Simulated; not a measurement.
# HfPtS2: a trial structure relaxed, part 2 of 2

Aim: relax HfPtS2 from this start, layered alpha-NaFeO2 type (R-3m, No. 166), and see where it ends.

DFT PBE, scalar-relativistic, plane waves, PAW. The steps go on from the part before.

### 4 Full relaxation


Contents of input.yaml:

```yaml
crystal:
  lattice:
    - [1.9869344417, 1.1471571348, 5.1217640706]
    - [-1.9869344417, 1.1471571348, 5.1217640706]
    - [0.0, -2.2943142695, 5.1217640706]
  atoms:
    - { symbol: Hf, position: [0.0, 0.0, 0.0] }
    - { symbol: Pt, position: [0.5, 0.5, 0.5] }
    - { symbol: S, position: [0.2504516968, 0.2504516968, 0.2504516968] }
    - { symbol: S, position: [0.7495483032, 0.7495483032, 0.7495483032] }
basis:
  ecutwfc: 420
kpoints:
  mp_grid: { grid: [12, 12, 12] }
hamiltonian:
  xc: pbe
scf:
  occupations: { method: gaussian, width: 0.1 }
output:
  forces: true
  stress: true
  eigenvalues: true
  write_density: true
  write_potential: true
  elf: true
  volumetric_format: npy
relax:
  adjacent_minimum: "off"
  f_tol: 0.01
  max_steps: 80
  cell: { stress_tol: 0.05 }
```

Command:

```console
> dft run input.yaml --threads 1 --pin off --max-ram 2560MiB --backend cpu --events-out ev --progress --plain --runs-dir out
```

The log of the run:

```text
Warning: RAYON_NUM_THREADS=1 ignored (pool sized by the plan → 1); use --threads N
Engine: dft, aarch64-unknown-linux-gnu
Pseudopotentials: kind: paw
Pseudopotential: Hf, paw, valence charge 26, recommended cutoff 420 eV (normal), Hf.paw
Pseudopotential: Pt, paw, valence charge 18, recommended cutoff 420 eV (normal), Pt.paw
Pseudopotential: S, paw, valence charge 6, recommended cutoff 420 eV (normal), S.paw
Functional definition: PBE
  parameter kappa = 0.804
  parameter beta = 0.06672455060314922
  exchange = pbe_x(kappa = kappa, mu = beta*pi^2/3)
  correlation = pbe_c(beta = beta)
Crystal: 4 atoms, lattice volume = 70.045 Å³
Basis set: ecut = 420 eV, 1391 PW (Γ), exchange–correlation on 80×80×80 points (8 copies of the dense FFT grid, shifted against one another)
Bands: 34, of which v1, the nominal top of the filled ones, is band 28 counted from 1 (27 counted from 0)
Symmetry: 12 space group operations
Space group: R-3m (ITA 166), of the structure as read, at distance tolerance 4.1e-5 Å
k-points: 189 of 1728
Non-local potential: Hf, projectors of the file, l = 0: 3, l = 1: 2, l = 2: 2, l = 3: 3
Non-local potential: Pt, projectors of the file, l = 0: 3, l = 1: 2, l = 2: 2, l = 3: 1
Non-local potential: S, projectors of the file, l = 0: 2, l = 1: 2, l = 2: 2
PAW form: soft (Blöchl's): semilocal exchange-correlation on the pseudo side does not see the compensation charge
PAW one-centre angular grid: Hf, 590 points (default); XC on 64 Gauss nodes
PAW one-centre angular grid: Pt, 590 points (default); XC on 64 Gauss nodes
PAW one-centre angular grid: S, 110 points (default); XC on 64 Gauss nodes
Initial density: superposition of atomic densities (neutral atoms: chi_scale 0, normalization atom), corrected by the library's trained network
Initial wavefunctions: pseudopotential atomic-orbital guess
Functional: x = pbe(κ = 0.804, μ = 0.2195149727645171), c = pbe(β = 0.06672455060314922)
SCF iter   1: F=—  HF=-30050.672777 eV  |F-HF|=—  |Δ(HF+E_count)|=         —  Δρ=1.35e-2  dr2=2.74e-1  ethr=1.77e-3  ⟨swp⟩=5.1  Hψ=23713  notcnv=0
preconditioner: auto → Kerker (q_TF=auto, 2.628 Å⁻¹)  [metal: Δε(μ)=0.028 eV  Ē_g=10.487 eV  σ=0.100 eV  W_gap=0.15  n_scr=22 (ndim 8)  ℏωp=28.1 eV  f_vac=0.000  D(μ)=0.84/eV (n_scr^D=2)]
SCF iter   2: F=—  HF=-30050.645608 eV  |F-HF|=—  |Δ(HF+E_count)|=   2.72e-2  Δρ=7.19e-3  dr2=8.79e-2  ethr=4.89e-4  ⟨swp⟩=1.0  Hψ=7938  notcnv=0  defer=1
SCF iter   3: F=—  HF=-30050.633237 eV  |F-HF|=—  |Δ(HF+E_count)|=   1.24e-2  Δρ=1.43e-3  dr2=3.50e-3  ethr=1.57e-4  ⟨swp⟩=2.5  Hψ=8768  notcnv=0  defer=1
SCF iter   4: F=—  HF=-30050.631804 eV  |F-HF|=—  |Δ(HF+E_count)|=   1.43e-3  Δρ=9.16e-4  dr2=4.97e-4  ethr=6.25e-6  ⟨swp⟩=2.0  Hψ=11128  notcnv=0  defer=1
SCF iter   5: F=—  HF=-30050.631785 eV  |F-HF|=—  |Δ(HF+E_count)|=   1.85e-5  Δρ=2.04e-4  dr2=2.19e-5  ethr=8.87e-7  ⟨swp⟩=2.0  Hψ=9685  notcnv=0  defer=1
SCF iter   6: F=—  HF=-30050.631777 eV  |F-HF|=—  |Δ(HF+E_count)|=   8.21e-6  Δρ=3.87e-5  dr2=1.43e-6  ethr=3.90e-8  ⟨swp⟩=2.1  Hψ=9569  notcnv=0  defer=77
SCF iter   7: F=—  HF=-30050.631778 eV  |F-HF|=—  |Δ(HF+E_count)|=   5.11e-7  Δρ=1.44e-5  dr2=2.12e-7  ethr=2.55e-9  ⟨swp⟩=2.1  Hψ=10906  notcnv=0  defer=82
SCF iter   8: F=-30050.631778 eV  HF=-30050.631778 eV  |F-HF|=4.58e-10  |Δ(HF+E_count)|=   2.45e-8  Δρ=2.94e-6  dr2=6.70e-9  ethr=1.79e-10  ⟨swp⟩=11.4  Hψ=41675  notcnv=0
SCF 1 converged in 8 iterations: F = -30050.631778 eV  dr2 = 6.70e-9
relax step   1: F+E_penalty+E_count = -30050.63177754 eV  Δ(F+E_penalty+E_count) = +0.000e0 eV  max|allowed force component| = 4.846e-2 eV/Å  Δτ_max = 0.0000 Å  P = +0.403 GPa  Ω = 70.045 Å³  (8 SCF iters, dr2 threshold 1.00e-7 eV, accepted)
Crystal: 4 atoms, lattice volume = 70.279 Å³
Basis set: ecut = 420 eV, 1379 PW (Γ), exchange–correlation on 80×80×80 points (8 copies of the dense FFT grid, shifted against one another)
Initial density: handed on by an earlier stage of this run
Initial wavefunctions: those handed on with the density
iter 1 solved again at ethr=3.24e-6 eV; its pass at ethr=3.10e-3 eV (dr2=1.82e-3 eV) is discarded
SCF iter   1: F=—  HF=-30050.632984 eV  |F-HF|=—  |Δ(HF+E_count)|=         —  Δρ=9.27e-4  dr2=1.69e-3  ethr=3.24e-6  ⟨swp⟩=2.0  Hψ=28329  notcnv=0
preconditioner: auto → Kerker (q_TF=auto, 2.627 Å⁻¹)  [metal: Δε(μ)=0.017 eV  Ē_g=10.468 eV  σ=0.100 eV  W_gap=0.09  n_scr=22 (ndim 8)  ℏωp=28.0 eV  f_vac=0.000  D(μ)=1.17/eV (n_scr^D=2)]
SCF iter   2: F=—  HF=-30050.632806 eV  |F-HF|=—  |Δ(HF+E_count)|=   1.78e-4  Δρ=5.24e-4  dr2=6.27e-4  ethr=3.01e-6  ⟨swp⟩=1.0  Hψ=6426  notcnv=0
SCF iter   3: F=—  HF=-30050.632697 eV  |F-HF|=—  |Δ(HF+E_count)|=   1.09e-4  Δρ=1.31e-4  dr2=3.04e-5  ethr=1.12e-6  ⟨swp⟩=2.3  Hψ=9262  notcnv=0
SCF iter   4: F=—  HF=-30050.632673 eV  |F-HF|=—  |Δ(HF+E_count)|=   2.36e-5  Δρ=8.73e-5  dr2=7.68e-6  ethr=5.42e-8  ⟨swp⟩=2.0  Hψ=10625  notcnv=0
SCF iter   5: F=—  HF=-30050.632673 eV  |F-HF|=—  |Δ(HF+E_count)|=   5.28e-7  Δρ=2.65e-5  dr2=5.39e-7  ethr=1.37e-8  ⟨swp⟩=2.0  Hψ=11541  notcnv=0
SCF iter   6: F=-30050.632673 eV  HF=-30050.632673 eV  |F-HF|=2.35e-8  |Δ(HF+E_count)|=   7.49e-8  Δρ=6.29e-6  dr2=6.17e-8  ethr=7.14e-10  ⟨swp⟩=9.0  Hψ=43205  notcnv=0
SCF 2 converged in 6 iterations: F = -30050.632673 eV  dr2 = 6.17e-8
relax step   2: F+E_penalty+E_count = -30050.63267267 eV  Δ(F+E_penalty+E_count) = -8.951e-4 eV  max|allowed force component| = 2.310e-2 eV/Å  Δτ_max = 0.0079 Å  P = -0.270 GPa  Ω = 70.279 Å³  energy of the carried Pulay correction = -5.096e-5 eV  (6 SCF iters, dr2 threshold 4.00e-7 eV, accepted)
Crystal: 4 atoms, lattice volume = 70.067 Å³
iter 1 solved again at ethr=2.47e-6 eV; its pass at ethr=3.10e-3 eV (dr2=1.38e-3 eV) is discarded
SCF iter   1: F=—  HF=-30050.633203 eV  |F-HF|=—  |Δ(HF+E_count)|=         —  Δρ=9.08e-4  dr2=1.36e-3  ethr=2.47e-6  ⟨swp⟩=3.0  Hψ=28088  notcnv=0
preconditioner: auto → Kerker (q_TF=auto, 2.628 Å⁻¹)  [metal: Δε(μ)=0.006 eV  Ē_g=10.476 eV  σ=0.100 eV  W_gap=0.04  n_scr=22 (ndim 8)  ℏωp=28.1 eV  f_vac=0.000  D(μ)=1.18/eV (n_scr^D=2)]
SCF iter   2: F=—  HF=-30050.633085 eV  |F-HF|=—  |Δ(HF+E_count)|=   1.19e-4  Δρ=4.27e-4  dr2=3.47e-4  ethr=2.43e-6  ⟨swp⟩=1.1  Hψ=6438  notcnv=0
SCF iter   3: F=—  HF=-30050.633040 eV  |F-HF|=—  |Δ(HF+E_count)|=   4.46e-5  Δρ=1.02e-4  dr2=2.34e-5  ethr=6.19e-7  ⟨swp⟩=1.3  Hψ=6491  notcnv=0
SCF iter   4: F=—  HF=-30050.633020 eV  |F-HF|=—  |Δ(HF+E_count)|=   2.04e-5  Δρ=5.45e-5  dr2=2.28e-6  ethr=4.17e-8  ⟨swp⟩=2.0  Hψ=10428  notcnv=0
SCF iter   5: F=—  HF=-30050.633017 eV  |F-HF|=—  |Δ(HF+E_count)|=   2.19e-6  Δρ=2.31e-5  dr2=4.74e-7  ethr=4.07e-9  ⟨swp⟩=2.0  Hψ=9862  notcnv=0
SCF iter   6: F=-30050.633017 eV  HF=-30050.633017 eV  |F-HF|=5.92e-8  |Δ(HF+E_count)|=   1.83e-8  Δρ=7.03e-6  dr2=3.51e-8  ethr=5.71e-10  ⟨swp⟩=8.1  Hψ=40983  notcnv=0
SCF 3 converged in 6 iterations: F = -30050.633017 eV  dr2 = 3.51e-8
relax step   3: F+E_penalty+E_count = -30050.63301727 eV  Δ(F+E_penalty+E_count) = -3.446e-4 eV  max|allowed force component| = 5.188e-3 eV/Å  Δτ_max = 0.0011 Å  P = +0.026 GPa  Ω = 70.067 Å³  energy of the carried Pulay correction = -4.835e-6 eV  (6 SCF iters, dr2 threshold 3.20e-7 eV, accepted)
Initial wavefunctions: pseudopotential atomic-orbital guess (no wavefunctions were taken with the density)
iter 1 solved again at ethr=2.17e-7 eV; its pass at ethr=3.10e-3 eV (dr2=1.22e-4 eV) is discarded
SCF iter   1: F=—  HF=-30050.633052 eV  |F-HF|=—  |Δ(HF+E_count)|=         —  Δρ=3.61e-5  dr2=5.97e-8  ethr=2.17e-7  ⟨swp⟩=3.0  Hψ=38129  notcnv=0
eigensolver tolerance schedule: the retry pair's looser diagonalisation over-reported the residual by 2035.77 of it (diagonalisation noise at 0.17 of the residual, at the tolerance the schedule requests for it); recorded, not acted on — ethr = c·dr2/N_el stays at c = 1.0e-1
preconditioner: auto → Kerker (q_TF=auto, 2.628 Å⁻¹)  [metal: Δε(μ)=0.017 eV  Ē_g=10.477 eV  σ=0.100 eV  W_gap=0.09  n_scr=22 (ndim 8)  ℏωp=28.1 eV  f_vac=0.000  D(μ)=1.16/eV (n_scr^D=2)]
SCF iter   2: F=—  HF=-30050.633041 eV  |F-HF|=—  |Δ(HF+E_count)|=   1.02e-5  Δρ=1.84e-5  dr2=2.19e-8  ethr=1.07e-10  ⟨swp⟩=2.4  Hψ=11799  notcnv=0
SCF iter   3: F=—  HF=-30050.633042 eV  |F-HF|=—  |Δ(HF+E_count)|=   9.06e-7  Δρ=9.46e-6  dr2=8.57e-9  ethr=3.91e-11  ⟨swp⟩=2.0  Hψ=9597  notcnv=0
SCF iter   4: F=—  HF=-30050.633043 eV  |F-HF|=—  |Δ(HF+E_count)|=   3.16e-7  Δρ=1.15e-6  dr2=1.68e-9  ethr=1.53e-11  ⟨swp⟩=2.0  Hψ=9405  notcnv=0
SCF iter   5: F=—  HF=-30050.633043 eV  |F-HF|=—  |Δ(HF+E_count)|=  2.84e-10  Δρ=4.36e-7  dr2=1.32e-10  ethr=3.00e-12  ⟨swp⟩=2.0  Hψ=8480  notcnv=0
SCF iter   6: F=-30050.633043 eV  HF=-30050.633043 eV  |F-HF|=3.64e-12  |Δ(HF+E_count)|=  4.29e-10  Δρ=7.45e-8  dr2=4.22e-12  ethr=1.00e-12  ⟨swp⟩=5.8  Hψ=27571  notcnv=0
SCF 4 converged in 6 iterations: F = -30050.633043 eV  dr2 = 4.22e-12
relax step   4: F+E_penalty+E_count = -30050.63304270 eV  Δ(F+E_penalty+E_count) = -2.543e-5 eV  max|allowed force component| = 5.220e-3 eV/Å  Δτ_max = 0.0000 Å  P = +0.026 GPa  Ω = 70.067 Å³  stress off target by 3.47e-2 GPa  SCF on the basis re-selected at this cell (its energy is not comparable with the rows above)  (6 SCF iters)
basis re-selected at this cell: Δ(F+E_penalty+E_count) = -2.543e-5 eV, ΔP = -0.000 GPa vs the last step (what re-selecting the basis moved, of the pressure what is left beyond the Pulay correction that the steps carried, after the strain that the cell walked since its last selection, with what the two solves' SCF thresholds leave and, on support functions, any second-order correction that the steps lacked; it is no measure of the basis error at this ecutwfc). This SCF's stress stands 3.47e-2 GPa from its target on what of the cell is left free (relax.cell.stress_tol is 5.00e-2 GPa) and its largest allowed force component is 5.22e-3 eV/Å (relax.f_tol is 1.00e-2 eV/Å): within both
SCF converged after 6 iterations
Free energy (F): -30050.633043 eV
Harris-Foulkes:  -30050.633043 eV  (|F-HF|=3.64e-12)
Internal energy: -30050.627230 eV  (E = F + TS)
E sigma→0 (E₀):  -30050.630136 eV
Entropy (-TS):   -0.005813 eV (-1.453 meV/atom)
Fermi energy:    16.264022 eV
--- Per-component energies (eV) ---
  E_band       = -250.080199
  E_kinetic    = 1276.574804
  E_local      = -8058.775940  (includes V_loc(G=0)·N_el)
  E_nonlocal   = -985.180510
  E_hartree    = 3566.904664
  E_xc         = -755.835439
  E_vxc        = -743.845450  (∫ρ·V_xc dr)
  E_paw        = -17581.548710  (= ΣΔE_a)
  E_vpaw       = 1127.337400  (= ΣTr[D̂ρ^β])
  E_aug_tail   = 0.000200  (compensation charges beyond the density's cutoff)
  E_ewald      = -7512.766299
  E_smearing   = -0.005813  (= −TS)
  E_closure    = -0.000000  (closes the sum)
  Σ components = -30050.633043   (vs F -30050.633043, Δ=0.00e0)
--- Forces (eV/Å), atoms counted from 1 ---
  atom   1  Hf    -0.00000000    -0.00000000    -0.00000000
  atom   2  Pt     0.00000000     0.00000000     0.00000000
  atom   3  S      0.00000000     0.00000000     0.00521976
  atom   4  S     -0.00000000    -0.00000000    -0.00521976
  max |Σ_I F_I| component: 3.16e-30 eV/Å
--- Stress (GPa, compression-positive) ---
        0.034659      -0.000000       0.000000
       -0.000000       0.034659      -0.000000
        0.000000      -0.000000       0.007976
  P = ⅓ Tr σ = 0.0258 GPa (0.258 kbar)
--- Band table (eV; the first three rows and the last of 189) ---
  k-point 0: bands = ["-81.5641", "-47.4067", "-35.9049", "-35.9049", "-35.8050", "-16.1045", "-15.9732", "-15.9732", "0.7641", "2.4514", "2.6212", "2.6232", "2.6232", "2.6360", "2.6360", "2.6702", "3.2930", "8.6924", "9.7921", "9.7921", "12.8664", "12.8664", "13.3647", "13.3647", "14.1126", "14.4679", "14.4679", "14.4877", "17.2873", "17.3176", "17.3176", "17.8015", "18.5942", "20.8018"]
  k-point 1: bands = ["-81.5641", "-47.4066", "-35.9052", "-35.9050", "-35.8050", "-16.1037", "-15.9784", "-15.9744", "0.8350", "2.4495", "2.6214", "2.6227", "2.6231", "2.6365", "2.6371", "2.6695", "3.2403", "8.7937", "9.8380", "9.8946", "12.4092", "12.5711", "13.0317", "13.6167", "13.9324", "14.3003", "14.5567", "15.3285", "16.9741", "17.2965", "17.5911", "18.1953", "18.6357", "19.9837"]
  k-point 2: bands = ["-81.5641", "-47.4063", "-35.9060", "-35.9052", "-35.8049", "-16.1014", "-15.9926", "-15.9776", "1.0356", "2.4428", "2.6211", "2.6221", "2.6229", "2.6377", "2.6412", "2.6675", "3.1105", "9.0505", "9.9688", "10.1680", "11.4504", "12.1515", "12.5538", "13.7783", "13.8642", "14.4402", "14.8260", "15.8709", "16.7200", "17.2948", "17.7249", "18.1649", "19.3531", "19.9316"]
  k-point 188: bands = ["-81.5641", "-47.4067", "-35.9049", "-35.9049", "-35.8050", "-16.1072", "-15.9734", "-15.9734", "1.6562", "1.7538", "2.6136", "2.6227", "2.6227", "2.6352", "2.6352", "2.6702", "2.7254", "10.7272", "10.7272", "11.0723", "11.0788", "11.0788", "11.5390", "13.3082", "13.3082", "13.5386", "15.9023", "16.0989", "16.0989", "16.5744", "16.5744", "19.4849", "19.4849", "19.8732"]
--- Relaxed structure (3 steps of the walk, 3 accepted, 1 SCFs on fresh bases) ---
  F+E_penalty+E_count = -30050.63304270 eV   max|allowed force component| = 5.220e-3 eV/Å   (the final SCF, on the basis selected at the relaxed cell)
  cell:  # Å, volume = 70.0672 Å³
    - [1.9948313354589282, 1.151716408531653, 5.082899889662079]
    - [-1.9948313354589282, 1.151716408531653, 5.082899889662079]
    - [5.4111626401879925e-36, -2.303432817013685, 5.082899889673323]
  atoms:
    - { symbol: Hf, position: [-3.52808836152494e-21, -3.528088361524944e-21, -3.52808836160183e-21] }
    - { symbol: Pt, position: [0.5, 0.5, 0.49999999999999994] }
    - { symbol: S, position: [0.25001236977363395, 0.25001236977363395, 0.2500123697736339] }
    - { symbol: S, position: [0.7499876302263662, 0.7499876302263662, 0.749987630226366] }
```

Wall time 1.8 min (1 thread of Arm Neoverse V1, shared host); peak memory 0.65 GiB.

Step by step:

| step | E - E(step 1) (eV/cell) | largest force component (eV/Å) | pressure (GPa) | volume (Å³) |
| --- | --- | --- | --- | --- |
| 1 | 0.0000 | 0.0485 | 0.40 | 70.04 |
| 2 | -0.0009 | 0.0231 | -0.27 | 70.28 |
| 3 | -0.0012 | 0.0052 | 0.03 | 70.07 |
| 4 | -0.0013 | 0.0052 | 0.03 | 70.07 |

Step 1 is the start. Step 4 repeats the geometry before it on a plane-wave basis chosen anew for that cell, so its energy need not be comparable with the rows above.

Lengths and angles in the start's conventional setting:

|  | before | after | change |
| --- | --- | --- | --- |
| a (Å) | 3.974 | 3.990 | +0.4 % |
| b (Å) | 3.974 | 3.990 | +0.4 % |
| c (Å) | 15.365 | 15.249 | -0.8 % |
| volume (Å³/atom) | 17.51 | 17.52 | 0.0 % |
| shortest distance (Å) | 2.624 | 2.631 | +0.2 % |
| space group (0.01 Å) | R-3m | R-3m | same |

The run keeps the 12 symmetry operations of the start, so it could not have lowered the symmetry.

The maps below are laid out on this run's own conventional cell (a, b, c = 3.990, 3.990, 15.249 Å).

Density in a lattice plane of the grid's cell (edges 3.99 and 15.25 Å, at 0.000 of the third edge), which holds Hf and Pt and S.

Values in e/Å³, 12 rows by 6 columns:
```
 0.15  0.14  0.25  0.36  0.25  0.14
 0.22  0.17  0.24  0.43  0.24  0.17
-0.01  1.04  0.26  0.14  0.26  1.04
 0.25  0.19  0.18  0.31  0.18  0.19
 0.29  0.21  0.25  0.39  0.25  0.21
11.88  4.23  0.26  0.11  0.26  4.23
 0.29  0.21  0.25  0.39  0.25  0.21
 0.25  0.19  0.18  0.31  0.18  0.19
-0.01  1.04  0.26  0.14  0.26  1.04
 0.22  0.17  0.24  0.43  0.24  0.17
 0.15  0.14  0.25  0.36  0.25  0.14
35.47  5.85  0.19  0.14  0.19  5.85
```
Columns run along the first of these edges and rows up along the second, over one cell in 6 and 12 even steps from the bottom left corner. Atoms in the plane (fractional): Hf at (0.00, 0.00), Pt at (1.00, 0.50), S at (1.00, 0.25), S at (1.00, 0.75).

ELF in the same plane.

Values, 12 rows by 6 columns:
```
0.05 0.12 0.42 0.50 0.42 0.12
0.51 0.24 0.19 0.25 0.19 0.24
0.01 0.77 0.43 0.20 0.43 0.77
0.56 0.37 0.10 0.12 0.10 0.37
0.26 0.21 0.42 0.70 0.42 0.21
0.66 0.58 0.19 0.07 0.19 0.58
0.26 0.21 0.42 0.70 0.42 0.21
0.56 0.37 0.10 0.12 0.10 0.37
0.01 0.77 0.43 0.20 0.43 0.77
0.51 0.24 0.19 0.25 0.19 0.24
0.05 0.12 0.42 0.50 0.42 0.12
0.75 0.73 0.10 0.15 0.10 0.73
```
Columns run along the first of these edges and rows up along the second, over one cell in 6 and 12 even steps from the bottom left corner. Atoms in the plane (fractional): Hf at (0.00, 0.00), Pt at (1.00, 0.50), S at (1.00, 0.25), S at (1.00, 0.75).

Both are smooth fields of the valence electrons: close to the nuclei they are not physical.

Maxima of ELF outside the ion cores: 0.87 beside S, off the lines to its neighbours, 0.8 Å from S; 0.87 in the shell around S, 0.8 Å from S; 0.87 on the S–Hf line, 0.9 Å from S.

### 5 Results

This closing draws on all 2 parts. Changes of volume or cell count from the first structure of part 1.

Formation energies count from the elements, computed with the same settings in runs not shown here.

| quantity | value |
| --- | --- |
| cell (conventional) | a = 3.990 Å, b = 3.990 Å, c = 15.249 Å, α = 90.00°, β = 90.00°, γ = 120.00° |
| space group | R-3m (No. 166) |
| volume | 17.52 Å³/atom |
| gap on the mesh | none (metal) |
| formation energy from the elements | -0.533 eV/atom |

**Reading.** The space group stayed R-3m, and from the first guess the volume went from 18.85 to 17.52 Å³/atom. With -0.53 eV/atom it lies under the elements, which doesn't yet make it stable against other compounds of them. Spin-orbit coupling is left out for Hf, Pt.
